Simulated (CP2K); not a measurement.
**C2H2AlFO (SMILES [OH][Al]1[CH]=[C]1F) at AM1**

What is the vertical ionisation energy of C2H2AlFO at AM1? 

The calculation is run with CP2K 2026.2.

3 further runs of the same task are left out: 1 that didn't finish, 2 set aside as unsound or not needed.

## Step 1: The structure to begin with

C2H2AlFO: 7 atoms, total charge 0, spin state singlet. SMILES: `[OH][Al]1[CH]=[C]1F`. The shape comes from GFN2-xTB, which is rough for such elements, and wasn't checked as a minimum.

Bond lengths: O1–Al2 1.636 Å, Al2–C3 1.941 Å, Al2–C4 1.960 Å, C3–C4 1.377 Å, C4–F5 1.363 Å, O1–H6 0.952 Å, C3–H7 1.087 Å. Angles: O1–Al2–C3 160.9°, O1–Al2–C4 157.8°, C3–Al2–C4 41.3°, Al2–C3–C4 70.1°, Al2–C4–C3 68.6°, Al2–C4–F5 171.9°, C3–C4–F5 119.5°, Al2–O1–H6 179.8°, Al2–C3–H7 163.7°, C4–C3–H7 126.2°.

## Step 2: Energy and forces at AM1

calc.inp

```
&GLOBAL
  PROJECT calc
  RUN_TYPE ENERGY_FORCE
  PRINT_LEVEL MEDIUM
&END GLOBAL

&FORCE_EVAL
  METHOD Quickstep
  &DFT
    &QS
      METHOD AM1
      EPS_DEFAULT 1.0E-10
      &SE
        &COULOMB
          CUTOFF [angstrom] 50
          RC_RANGE [angstrom] 0
        &END COULOMB
        &EXCHANGE
          CUTOFF [angstrom] 50
          RC_RANGE [angstrom] 0
        &END EXCHANGE
      &END SE
    &END QS
    &POISSON
      PERIODIC NONE
      POISSON_SOLVER ANALYTIC
    &END POISSON
    &SCF
      SCF_GUESS ATOMIC
      EPS_SCF 1.0E-07
      MAX_SCF 100
      &DIAGONALIZATION
        ALGORITHM STANDARD
      &END DIAGONALIZATION
      &MIXING
        METHOD DIRECT_P_MIXING
        ALPHA 0.4
      &END MIXING
    &END SCF
    &PRINT
      &MOMENTS
        PERIODIC F
        REFERENCE COM
        MAX_MOMENT 1
      &END MOMENTS
      &MO ON
        ENERGIES T
        OCCUPATION_NUMBERS T
        NDIGITS 6
        &EACH
          QS_SCF 0
        &END EACH
        ADD_LAST NUMERIC
      &END MO
      &HIRSHFELD OFF
      &END HIRSHFELD
    &END PRINT
  &END DFT
  &SUBSYS
    &CELL
      ABC 19.8 18.5 20.3
      PERIODIC NONE
    &END CELL
    &COORD
      O      8.642185    10.268710    11.649945
      Al     9.738835     9.868050    10.504115
      C     10.952345     8.815000     9.414435
      C     10.981185    10.131150     9.010585
      F     11.794395    10.499010     7.981105
      H      8.005605    10.500520    12.318895
      H     11.530415     7.999480     8.987525
    &END COORD
  &END SUBSYS
  # extra output
  &PRINT
    &FORCES ON
    &END FORCES
  &END PRINT
&END FORCE_EVAL
```

Command:

```bash
$ OMP_NUM_THREADS=1 cp2k.psmp calc.inp > calc.out
```

Log:

```text
CP2K| version string:                                       CP2K version 2026.2
[...]
 GLOBAL| Method name                                                        CP2K
[...]
 GLOBAL| Run type                                                   ENERGY_FORCE
[...]
                             - Atoms:                                          7
[...]
                             - Spherical basis functions:                     22
[...]
 Number of electrons:                                                         26
[...]
     1 P_Mix/Diag. 0.40E+00    0.0     0.62894162       -36.0566061419 -3.61E+01
[...]
    23 DIIS/Diag.  0.52E-07    0.0     0.00000007       -41.7397053509 -9.95E-14
  *** SCF run converged in    23 steps ***
  Core-core repulsion energy [eV]:                           1465.77996418210250
  Core Hamiltonian energy [eV]:                             -1889.05351784540426
  Two-electron integral energy [eV]:                        -1425.04318139780344
  Electronic energy [eV]:                                   -2601.57510854430575
  Total energy [eV]:                                        -1135.79514436220347
  Atomic reference energy [eV]:                              1135.42393784965134
  Heat of formation [kcal/mol]:                                -8.56022621644459
[...]
 SE_DIPOLE| Moment [Debye]          2.96737033      -0.30746140      -3.31144840
 SE_DIPOLE| Derivative [a.u.]       0.00000000       0.00000000       0.00000000
 ENERGY| Total FORCE_EVAL ( QS ) energy [hartree]            -41.739705350874594
 FORCES| Atomic forces [hartree/bohr]
 FORCES|   Atom     x               y               z               |f|
 FORCES|      1 -1.12435285E-02  3.90182781E-03  1.16470406E-02   1.66521694E-02
 FORCES|      2  7.50833788E-02 -3.14818442E-02 -7.67815905E-02   1.11910826E-01
 FORCES|      3 -4.22486888E-02  4.87033598E-02  3.46850722E-02   7.32121793E-02
 FORCES|      4 -5.53349353E-03 -2.26181767E-02  1.28544524E-02   2.65977144E-02
 FORCES|      5 -2.32474329E-02  9.22410949E-03  2.38153460E-02   3.45354606E-02
 FORCES|      6  1.35785104E-02 -3.56059650E-03 -1.45557028E-02   2.02218267E-02
 FORCES|      7 -6.38874557E-03 -4.16867970E-03  8.33538208E-03   1.12992281E-02
 FORCES| Sum    -6.38378239E-16  6.93889390E-16 -8.18789481E-16
 FORCES| Total atomic force                                       1.24876958E-15
[...]
```

Run time: 0.22 s. Hardware: 1 thread of Arm Neoverse V2, shared host.

## Step 3: The doublet cation at the same level

gas.inp

```
&GLOBAL
 PROJECT_NAME gas
 RUN_TYPE ENERGY_FORCE
 PRINT_LEVEL MEDIUM
&END GLOBAL

&FORCE_EVAL
 METHOD Quickstep
 &DFT
  CHARGE 1
  MULTIPLICITY 2
  SPIN_POLARIZED T
  &QS
   METHOD AM1
   EPS_DEFAULT 1.0E-10
   &SE
    &COULOMB
     CUTOFF [angstrom] 50
     RC_RANGE [angstrom] 0
    &END COULOMB
    &EXCHANGE
     CUTOFF [angstrom] 50
     RC_RANGE [angstrom] 0
    &END EXCHANGE
   &END SE
  &END QS
  ! isolated system
  &POISSON
   PERIODIC NONE
   POISSON_SOLVER ANALYTIC
  &END POISSON
  &SCF
   SCF_GUESS ATOMIC
   EPS_SCF 1.0E-07
   MAX_SCF 40
   &OT
    MINIMIZER DIIS
    PRECONDITIONER FULL_ALL
   &END OT
   &OUTER_SCF
    EPS_SCF 1.0E-07
    MAX_SCF 5
   &END OUTER_SCF
  &END SCF
  &PRINT
   &MOMENTS
    PERIODIC F
    REFERENCE COM
    MAX_MOMENT 1
   &END MOMENTS
   &MO_CUBES
    NLUMO 1
    NHOMO -1
    WRITE_CUBE F
   &END MO_CUBES
   &HIRSHFELD OFF
   &END HIRSHFELD
  &END PRINT
 &END DFT
 &SUBSYS
  &CELL
   ABC 19.8 18.5 20.3
   PERIODIC NONE
  &END CELL
  &COORD
   O      8.642185    10.268710    11.649945
   Al     9.738835     9.868050    10.504115
   C     10.952345     8.815000     9.414435
   C     10.981185    10.131150     9.010585
   F     11.794395    10.499010     7.981105
   H      8.005605    10.500520    12.318895
   H     11.530415     7.999480     8.987525
  &END COORD
 &END SUBSYS
 &PRINT
  &FORCES ON
  &END FORCES
 &END PRINT
&END FORCE_EVAL
```

Command:

```bash
$ OMP_NUM_THREADS=1 cp2k.psmp -i gas.inp -o gas.out
```

Log:

```text
CP2K| version string:                                       CP2K version 2026.2
[...]
 GLOBAL| Method name                                                        CP2K
[...]
 GLOBAL| Run type                                                   ENERGY_FORCE
[...]
                             - Atoms:                                          7
[...]
                             - Spherical basis functions:                     22
[...]
 Number of electrons:                                                         13
[...]
     1 OT DIIS     0.15E+00    0.0     0.22404199       -35.9964596861 -3.60E+01
[...]
    34 OT DIIS     0.15E+00    0.0     0.00000009       -41.4242691842 -1.68E-12
  *** SCF run converged in    34 steps ***
  Core-core repulsion energy [eV]:                           1465.77996418210250
  Core Hamiltonian energy [eV]:                             -1847.14460698110520
  Two-electron integral energy [eV]:                        -1491.69409389663269
  Electronic energy [eV]:                                   -2592.99165392942177
  Total energy [eV]:                                        -1127.21168974731904
  Atomic reference energy [eV]:                              1135.42393784965134
  Heat of formation [kcal/mol]:                               189.37895517571712
[...]
 SE_DIPOLE| Moment [Debye]          1.82329940       0.89846126      -2.33591772
 SE_DIPOLE| Derivative [a.u.]       0.00000000       0.00000000       0.00000000
 *** WARNING in qs_scf_post_se.F:140 :: Printing of MO cube files not ***
 *** implemented for Semi-Empirical method.                           ***
 ENERGY| Total FORCE_EVAL ( QS ) energy [hartree]            -41.424269184153601
 FORCES| Atomic forces [hartree/bohr]
 FORCES|   Atom     x               y               z               |f|
 FORCES|      1  1.43927236E-02 -5.44901634E-03 -1.50833655E-02   2.15487862E-02
 FORCES|      2  2.26642371E-02 -1.53392164E-02 -2.13550346E-02   3.47130624E-02
 FORCES|      3 -3.16579148E-02 -3.30533206E-02  4.50974222E-02   6.42535840E-02
 FORCES|      4  4.05244467E-02  7.00808922E-02 -6.54491291E-02   1.04101637E-01
 FORCES|      5 -4.98939852E-02 -5.13579584E-03  5.80477433E-02   7.67158827E-02
 FORCES|      6  6.19748467E-03 -1.10233539E-03 -6.79397002E-03   9.26185662E-03
 FORCES|      7 -2.22699212E-03 -1.00012076E-02  5.53633368E-03   1.16462285E-02
 FORCES| Sum    -2.49800181E-16  4.02455846E-16 -4.02455846E-16
 FORCES| Total atomic force                                       6.21563791E-16
[...]
```

Wall time 1.1 s (1 thread of Arm Neoverse V2, shared host).

## Step 4: What came out

At AM1:

| quantity | value |
| --- | --- |
| singlet C2H2AlFO: total energy | -41.73971 Eh |
| singlet C2H2AlFO: dipole moment | 4.46 D |
| singlet C2H2AlFO: HOMO energy | -9.21 eV |
| singlet C2H2AlFO: heat of formation at this unrelaxed shape | -8.6 kcal/mol |
| singlet C2H2AlFO: largest force on an atom | 5.755 eV/Å |
| doublet cation: total energy | -41.42427 Eh |
| doublet cation: heat of formation at this unrelaxed shape | 189.4 kcal/mol |
| doublet cation: largest force on an atom | 5.353 eV/Å |
| vertical ionisation energy (to the doublet cation) | 8.583 eV |

Removing an electron at fixed nuclei costs 8.58 eV (198 kcal/mol). The largest force (singlet C2H2AlFO) is 5.75 eV/Å: the shape isn't a stationary point for this species at this level.
